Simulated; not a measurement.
# Rh: candidate structures, part 4 of 4

2 trial structures of Rh are relaxed, then compared.

DFT PBE, scalar-relativistic, plane waves, PAW.

**8. Full relaxation (candidate B)**

The input, input.yaml:

```yaml
crystal:
  lattice:
    - [0.0, 2.7519665641, 2.7519665641]
    - [2.7519665641, 0.0, 2.7519665641]
    - [2.7519665641, 2.7519665641, 0.0]
  atoms:
    - { symbol: Rh, position: [0.0, 0.0, 0.0] }
    - { symbol: Rh, position: [0.25, 0.25, 0.25] }
basis:
  ecutwfc: 420
kpoints:
  mp_grid: { grid: [18, 18, 18] }
hamiltonian:
  xc: pbe
scf:
  occupations: { method: gaussian, width: 0.1 }
output:
  forces: true
  stress: true
  eigenvalues: true
relax:
  adjacent_minimum: "off"
  f_tol: 0.01
  max_steps: 80
  cell: { stress_tol: 0.05 }
```

Log:

```text
Warning: RAYON_NUM_THREADS=1 ignored (pool sized by the plan → 1); use --threads N
Engine: dft, x86_64-unknown-linux-gnu
Pseudopotentials: kind: paw
Pseudopotential: Rh, paw, valence charge 17, recommended cutoff 420 eV (normal), Rh.paw
Functional definition: PBE
  parameter kappa = 0.804
  parameter beta = 0.06672455060314922
  exchange = pbe_x(kappa = kappa, mu = beta*pi^2/3)
  correlation = pbe_c(beta = beta)
Crystal: 2 atoms, lattice volume = 41.683 Å³
Basis set: ecut = 420 eV, 869 PW (Γ), exchange–correlation on 54×54×54 points (8 copies of the dense FFT grid, shifted against one another)
Bands: 21, of which v1, the nominal top of the filled ones, is band 17 counted from 1 (16 counted from 0)
Symmetry: 48 space group operations
Space group: Fd-3m (ITA 227), of the structure as read, at distance tolerance 3.5e-5 Å
k-points: 195 of 5832
Non-local potential: Rh, projectors of the file, l = 0: 3, l = 1: 2, l = 2: 2, l = 3: 1
PAW form: soft (Blöchl's): semilocal exchange-correlation on the pseudo side does not see the compensation charge
PAW one-centre angular grid: Rh, 590 points (default); XC on 64 Gauss nodes
Initial density: superposition of atomic densities (neutral atoms: chi_scale 0, normalization atom), corrected by the library's trained network
Initial wavefunctions: pseudopotential atomic-orbital guess
Functional: x = pbe(κ = 0.804, μ = 0.2195149727645171), c = pbe(β = 0.06672455060314922)
SCF iter   1: F=—  HF=-12803.564279 eV  |F-HF|=—  |Δ(HF+E_count)|=         —  Δρ=7.81e-3  dr2=1.69e-2  ethr=1.77e-3  ⟨swp⟩=5.9  Hψ=17770  notcnv=0
preconditioner: auto → LDOS  [metal: Δε(μ)=0.002 eV  Ē_g=5.923 eV  σ=0.100 eV  W_gap=0.01  n_scr=14 (ndim 8)  ℏωp=24.4 eV  f_vac=0.025  D(μ)=3.30/eV (n_scr^D=26)  β→1.0]
SCF iter   2: F=—  HF=-12803.566639 eV  |F-HF|=—  |Δ(HF+E_count)|=   2.36e-3  Δρ=4.90e-3  dr2=7.37e-3  ethr=4.98e-5  ⟨swp⟩=2.8  Hψ=9008  notcnv=0  defer=7
SCF iter   3: F=—  HF=-12803.565041 eV  |F-HF|=—  |Δ(HF+E_count)|=   1.60e-3  Δρ=6.73e-4  dr2=1.68e-4  ethr=2.17e-5  ⟨swp⟩=2.6  Hψ=7282  notcnv=0  defer=7
SCF iter   4: F=—  HF=-12803.565079 eV  |F-HF|=—  |Δ(HF+E_count)|=   3.80e-5  Δρ=1.17e-4  dr2=4.78e-6  ethr=4.95e-7  ⟨swp⟩=2.0  Hψ=5828  notcnv=0  defer=7
SCF iter   5: F=—  HF=-12803.565083 eV  |F-HF|=—  |Δ(HF+E_count)|=   3.55e-6  Δρ=1.31e-5  dr2=3.95e-8  ethr=1.41e-8  ⟨swp⟩=2.0  Hψ=5861  notcnv=0  defer=7
SCF iter   6: F=-12803.565083 eV  HF=-12803.565083 eV  |F-HF|=2.29e-10  |Δ(HF+E_count)|=   1.51e-7  Δρ=1.13e-6  dr2=3.12e-10  ethr=1.16e-10  ⟨swp⟩=2.2  Hψ=15241  notcnv=0
SCF 1 converged in 6 iterations: F = -12803.565083 eV  dr2 = 3.12e-10
relax step   1: F+E_penalty+E_count = -12803.56508275 eV  Δ(F+E_penalty+E_count) = +0.000e0 eV  max|allowed force component| = 1.590e-18 eV/Å  Δτ_max = 0.0000 Å  P = +0.564 GPa  Ω = 41.683 Å³  (6 SCF iters, dr2 threshold 1.00e-7 eV, accepted)
Crystal: 2 atoms, lattice volume = 41.897 Å³
Initial density: handed on by an earlier stage of this run
Initial wavefunctions: those handed on with the density
iter 1 solved again at ethr=8.09e-8 eV; its pass at ethr=3.10e-3 eV (dr2=2.75e-5 eV) is discarded
SCF iter   1: F=—  HF=-12803.565290 eV  |F-HF|=—  |Δ(HF+E_count)|=         —  Δρ=3.75e-4  dr2=5.80e-5  ethr=8.09e-8  ⟨swp⟩=2.0  Hψ=20768  notcnv=0
eigensolver tolerance schedule calibrated: the retry pair's looser diagonalisation under-reported the residual by θ = 0.53 (0.11/decade); ethr = c·dr2/N_el runs at the constant in force after the calibration composes with the one it found (an armed cap, an earlier calibration), c = 7.6e-2
preconditioner: auto → LDOS  [metal: Δε(μ)=0.006 eV  Ē_g=5.882 eV  σ=0.100 eV  W_gap=0.03  n_scr=14 (ndim 8)  ℏωp=24.3 eV  f_vac=0.015  D(μ)=3.30/eV (n_scr^D=26)  β→1.0]
SCF iter   2: F=—  HF=-12803.565286 eV  |F-HF|=—  |Δ(HF+E_count)|=   4.07e-6  Δρ=2.36e-4  dr2=1.66e-5  ethr=8.09e-8  ⟨swp⟩=2.0  Hψ=7449  notcnv=0
SCF iter   3: F=—  HF=-12803.565283 eV  |F-HF|=—  |Δ(HF+E_count)|=   2.98e-6  Δρ=4.94e-5  dr2=1.14e-6  ethr=3.72e-8  ⟨swp⟩=2.0  Hψ=7020  notcnv=0
SCF iter   4: F=-12803.565283 eV  HF=-12803.565283 eV  |F-HF|=2.61e-8  |Δ(HF+E_count)|=   1.96e-7  Δρ=9.33e-6  dr2=4.58e-8  ethr=4.48e-10  ⟨swp⟩=5.0  Hψ=18093  notcnv=0
SCF 2 converged in 4 iterations: F = -12803.565283 eV  dr2 = 4.58e-8
relax step   2: F+E_penalty+E_count = -12803.56528303 eV  Δ(F+E_penalty+E_count) = -2.003e-4 eV  max|allowed force component| = 9.830e-18 eV/Å  Δτ_max = 0.0000 Å  P = -0.105 GPa  Ω = 41.897 Å³  energy of the carried Pulay correction = -1.044e-4 eV  (4 SCF iters, dr2 threshold 2.00e-7 eV, accepted)
Crystal: 2 atoms, lattice volume = 41.864 Å³
iter 1 solved again at ethr=1.27e-9 eV; its pass at ethr=3.10e-3 eV (dr2=4.33e-7 eV) is discarded
SCF iter   1: F=—  HF=-12803.565309 eV  |F-HF|=—  |Δ(HF+E_count)|=         —  Δρ=5.21e-5  dr2=1.01e-6  ethr=1.27e-9  ⟨swp⟩=3.6  Hψ=22915  notcnv=0
preconditioner: auto → LDOS  [metal: Δε(μ)=0.006 eV  Ē_g=5.886 eV  σ=0.100 eV  W_gap=0.03  n_scr=14 (ndim 8)  ℏωp=24.3 eV  f_vac=0.015  D(μ)=3.29/eV (n_scr^D=26)  β→1.0]
SCF iter   2: F=—  HF=-12803.565311 eV  |F-HF|=—  |Δ(HF+E_count)|=   1.77e-6  Δρ=3.14e-5  dr2=3.01e-7  ethr=1.27e-9  ⟨swp⟩=2.0  Hψ=7476  notcnv=0
SCF iter   3: F=-12803.565311 eV  HF=-12803.565311 eV  |F-HF|=1.35e-8  |Δ(HF+E_count)|=   5.67e-8  Δρ=6.43e-6  dr2=1.82e-8  ethr=8.06e-11  ⟨swp⟩=3.0  Hψ=18297  notcnv=0
SCF 3 converged in 3 iterations: F = -12803.565311 eV  dr2 = 1.82e-8
relax step   3: F+E_penalty+E_count = -12803.56531054 eV  Δ(F+E_penalty+E_count) = -2.751e-5 eV  max|allowed force component| = 2.342e-17 eV/Å  Δτ_max = 0.0000 Å  P = -0.001 GPa  Ω = 41.864 Å³  energy of the carried Pulay correction = -8.805e-5 eV  (3 SCF iters, dr2 threshold 2.74e-8 eV, accepted)
Initial wavefunctions: pseudopotential atomic-orbital guess (no wavefunctions were taken with the density)
iter 1 solved again at ethr=3.12e-7 eV; its pass at ethr=3.10e-3 eV (dr2=1.06e-4 eV) is discarded
SCF iter   1: F=—  HF=-12803.565158 eV  |F-HF|=—  |Δ(HF+E_count)|=         —  Δρ=2.25e-4  dr2=4.58e-7  ethr=3.12e-7  ⟨swp⟩=3.0  Hψ=27471  notcnv=0
SCF iter   2: F=—  HF=-12803.565396 eV  |F-HF|=—  |Δ(HF+E_count)|=   2.37e-4  Δρ=6.38e-6  dr2=9.28e-9  ethr=1.35e-9  ⟨swp⟩=2.3  Hψ=6816  notcnv=0
SCF iter   3: F=—  HF=-12803.565396 eV  |F-HF|=—  |Δ(HF+E_count)|=  2.44e-10  Δρ=4.51e-6  dr2=7.44e-9  ethr=2.73e-11  ⟨swp⟩=2.0  Hψ=7445  notcnv=0
SCF iter   4: F=—  HF=-12803.565396 eV  |F-HF|=—  |Δ(HF+E_count)|=   1.58e-9  Δρ=1.73e-6  dr2=9.48e-10  ethr=2.19e-11  ⟨swp⟩=2.3  Hψ=5867  notcnv=0
SCF iter   5: F=—  HF=-12803.565396 eV  |F-HF|=—  |Δ(HF+E_count)|=  2.15e-10  Δρ=4.15e-7  dr2=6.33e-11  ethr=2.79e-12  ⟨swp⟩=2.4  Hψ=6625  notcnv=0
SCF iter   6: F=-12803.565396 eV  HF=-12803.565396 eV  |F-HF|=1.82e-12  |Δ(HF+E_count)|=  1.09e-11  Δρ=4.61e-8  dr2=7.53e-13  ethr=1.00e-12  ⟨swp⟩=5.2  Hψ=16888  notcnv=0
SCF 4 converged in 6 iterations: F = -12803.565396 eV  dr2 = 7.53e-13
relax step   4: F+E_penalty+E_count = -12803.56539580 eV  Δ(F+E_penalty+E_count) = -8.526e-5 eV  max|allowed force component| = 1.648e-17 eV/Å  Δτ_max = 0.0000 Å  P = -0.002 GPa  Ω = 41.864 Å³  stress off target by 1.79e-3 GPa  SCF on the basis re-selected at this cell (its energy is not comparable with the rows above)  (6 SCF iters)
basis re-selected at this cell: Δ(F+E_penalty+E_count) = -8.526e-5 eV, ΔP = -0.001 GPa vs the last step (what re-selecting the basis moved, of the pressure what is left beyond the Pulay correction that the steps carried, after the strain that the cell walked since its last selection, with what the two solves' SCF thresholds leave and, on support functions, any second-order correction that the steps lacked; it is no measure of the basis error at this ecutwfc). This SCF's stress stands 1.79e-3 GPa from its target on what of the cell is left free (relax.cell.stress_tol is 5.00e-2 GPa) and its largest allowed force component is 1.65e-17 eV/Å (relax.f_tol is 1.00e-2 eV/Å): within both
SCF converged after 6 iterations
Free energy (F): -12803.565396 eV
Harris-Foulkes:  -12803.565396 eV  (|F-HF|=1.82e-12)
Internal energy: -12803.548949 eV  (E = F + TS)
E sigma→0 (E₀):  -12803.557172 eV
Entropy (-TS):   -0.016447 eV (-8.224 meV/atom)
Fermi energy:    13.253574 eV
--- Per-component energies (eV) ---
  E_band       = -480.271550
  E_kinetic    = 1143.201993
  E_local      = -4715.238733  (includes V_loc(G=0)·N_el)
  E_nonlocal   = 713.700627
  E_hartree    = 1737.492735
  E_xc         = -440.272675
  E_vxc        = -552.230169  (∫ρ·V_xc dr)
  E_paw        = -7175.367869  (= ΣΔE_a)
  E_vpaw       = -544.692534  (= ΣTr[D̂ρ^β])
  E_aug_tail   = 0.001726  (compensation charges beyond the density's cutoff)
  E_ewald      = -4067.066752
  E_smearing   = -0.016447  (= −TS)
  E_closure    = 0.000000  (closes the sum)
  Σ components = -12803.565396   (vs F -12803.565396, Δ=0.00e0)
--- Forces (eV/Å), atoms counted from 1 ---
  atom   1  Rh     0.00000000    -0.00000000    -0.00000000
  atom   2  Rh    -0.00000000     0.00000000    -0.00000000
  max |Σ_I F_I| component: 9.83e-18 eV/Å
--- Stress (GPa, compression-positive) ---
       -0.001792      -0.000000      -0.000000
       -0.000000      -0.001792       0.000000
       -0.000000       0.000000      -0.001792
  P = ⅓ Tr σ = -0.0018 GPa (-0.018 kbar)
--- Band table (eV; the first three rows and the last of 195) ---
  k-point 0: bands = ["-65.7735", "-65.4611", "-33.8302", "-33.8302", "-33.8302", "-33.2191", "-33.2191", "-33.2191", "7.6422", "9.0207", "9.0207", "9.3581", "9.3581", "9.3581", "11.8198", "11.8198", "11.8198", "13.6028", "13.6028", "25.7434", "25.9285"]
  k-point 1: bands = ["-65.7717", "-65.4629", "-33.8323", "-33.8323", "-33.8295", "-33.2199", "-33.2169", "-33.2169", "7.6951", "8.9801", "8.9801", "9.3581", "9.4155", "9.4155", "11.7886", "11.8119", "11.8119", "13.6027", "13.6027", "24.6665", "25.6269"]
  k-point 2: bands = ["-65.7665", "-65.4682", "-33.8382", "-33.8382", "-33.8276", "-33.2222", "-33.2108", "-33.2108", "7.8500", "8.9094", "8.9094", "9.3606", "9.5313", "9.5313", "11.7018", "11.7950", "11.7950", "13.6005", "13.6005", "23.2311", "25.1254"]
  k-point 194: bands = ["-65.6182", "-65.6182", "-33.9581", "-33.9581", "-33.5265", "-33.5265", "-33.0899", "-33.0899", "8.4091", "8.4091", "9.7861", "9.7861", "10.6226", "10.6226", "11.1122", "11.1122", "13.8798", "13.8798", "15.8435", "15.8435", "16.8124"]
--- Relaxed structure (3 steps of the walk, 3 accepted, 1 SCFs on fresh bases) ---
  F+E_penalty+E_count = -12803.56539580 eV   max|allowed force component| = 1.648e-17 eV/Å   (the final SCF, on the basis selected at the relaxed cell)
  cell:  # Å, volume = 41.8637 Å³
    - [2.5476860164477963e-35, 2.755935443372786, 2.755935443372786]
    - [2.755935443372786, -1.082766556990313e-34, 2.755935443372786]
    - [2.755935443372786, 2.755935443372786, 2.7387624676813793e-34]
  atoms:
    - { symbol: Rh, position: [1.3668705033345866e-35, -4.191736210226066e-36, -1.0388215825342857e-35] }
    - { symbol: Rh, position: [0.24999999999999997, 0.24999999999999997, 0.24999999999999997] }
```

Run time: 23 s. Hardware: 1 thread of an x86-64 CPU, shared host; peak memory 0.57 GiB.

Step by step:

| step | E - E(step 1) (eV/cell) | largest force component (eV/Å) | pressure (GPa) | volume (Å³) |
| --- | --- | --- | --- | --- |
| 1 | 0.0000 | 0.0000 | 0.56 | 41.68 |
| 2 | -0.0002 | 0.0000 | -0.10 | 41.90 |
| 3 | -0.0002 | 0.0000 | 0.00 | 41.86 |
| 4 | -0.0003 | 0.0000 | 0.00 | 41.86 |

Step 1 is the start. Step 4 repeats the geometry before it on a plane-wave basis chosen anew for that cell, so its energy need not be comparable with the rows above.

Lengths and angles in the start's conventional setting:

|  | before | after | change |
| --- | --- | --- | --- |
| a (Å) | 5.504 | 5.512 | +0.1 % |
| b (Å) | 5.504 | 5.512 | +0.1 % |
| c (Å) | 5.504 | 5.512 | +0.1 % |
| volume (Å³/atom) | 20.84 | 20.93 | +0.4 % |
| shortest distance (Å) | 2.383 | 2.387 | +0.1 % |
| space group (0.01 Å) | Fd-3m | Fd-3m | same |

The run keeps the 48 symmetry operations of the start, so it could not have lowered the symmetry.

**9. Ranking**

The summary covers parts 1 to 4.

| candidate | start | space group at the end | atoms | volume (Å³/atom) | energy above the lowest (meV/atom) | gap on the mesh (eV) |
| --- | --- | --- | --- | --- | --- | --- |
| A | beta-tin type (I4_1/amd, No. 141) | I4_1/amd | 2 | 15.60 | 0.0 | 0.00 |
| B | diamond type (Fd-3m, No. 227) | Fd-3m | 2 | 20.93 | 563.8 | 0.00 |

**Reading.** The lowest is A, in I4_1/amd; B follows 564 meV/atom higher. Other structures, not tried here, may lie lower.
